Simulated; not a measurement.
CH4BFGeO, SMILES [BH2][GeH]([F])[CH]=O: vertical energies of changing the electron count, run with the Python package of the program (0.2.0).

Script `ip_ch4bfgeo.py`:
```python
"""Vertical ionisation energy of CH4BFGeO."""

import dft


def energy(molecule, charge=0, unpaired=0):
    calc = (
        molecule.calculation()
        .basis(gaussian="def2-SVPD")
        .functional("r2scan")
    )
    if charge:
        calc = calc.charge(charge)
    if unpaired:
        calc = calc.spin("collinear", total=unpaired)
    report = calc.run(threads=1, pin="off").report
    if report["published_state_doubts"]:
        print("  doubts:", report["published_state_doubts"])
    return report["free_energy_ev"]

system = (
    dft.Crystal.molecule()
    .atom("B", [0.4506, 0.1125, -1.6432])
    .atom("Ge", [0.4253, -0.5712, 0.2266])
    .atom("F", [2.0026, -0.367, 0.8939])
    .atom("C", [-0.7692, 0.4007, 1.2955])
    .atom("O", [-2.0239, 0.3668, 0.9845])
    .atom("H", [0.9041, 1.2246, -1.8495])
    .atom("H", [-0.4916, -0.1189, -2.3364])
    .atom("H", [0.0968, -2.0561, 0.2007])
    .atom("H", [-0.5061, 0.9623, 2.2109])
)

# delta-SCF style differences, no relaxation
parent = energy(system, 0, 0)
cation = energy(system, 1, 1)
print(f"E(N)   = {parent:.5f} eV")
print(f"E(N-1) = {cation:.5f} eV  (1 unpaired)")
print(f"vertical ionisation energy {cation - parent:.3f} eV")
```

What does it cost to change the electron count at this fixed geometry?

At this unrelaxed geometry removing an electron costs 9.76 eV.

The output:

```console
$ python ip_ch4bfgeo.py
E(N)   = -63043.73554 eV
E(N-1) = -63033.97275 eV  (1 unpaired)
vertical ionisation energy 9.763 eV
```

Total energies depend on the basis set; only differences at equal settings carry meaning. The geometry is a force-field or estimated start, not a minimum of this method, and the basis set is short of its limit. All parts are taken at fixed geometry, without zero-point energy. At an unrelaxed start these energies can be a whole eV from those at the minimum, and a small affinity can change sign. It ran for 50 s on 1 thread of Arm Neoverse V1, on a shared host, peak memory 0.38 GiB.
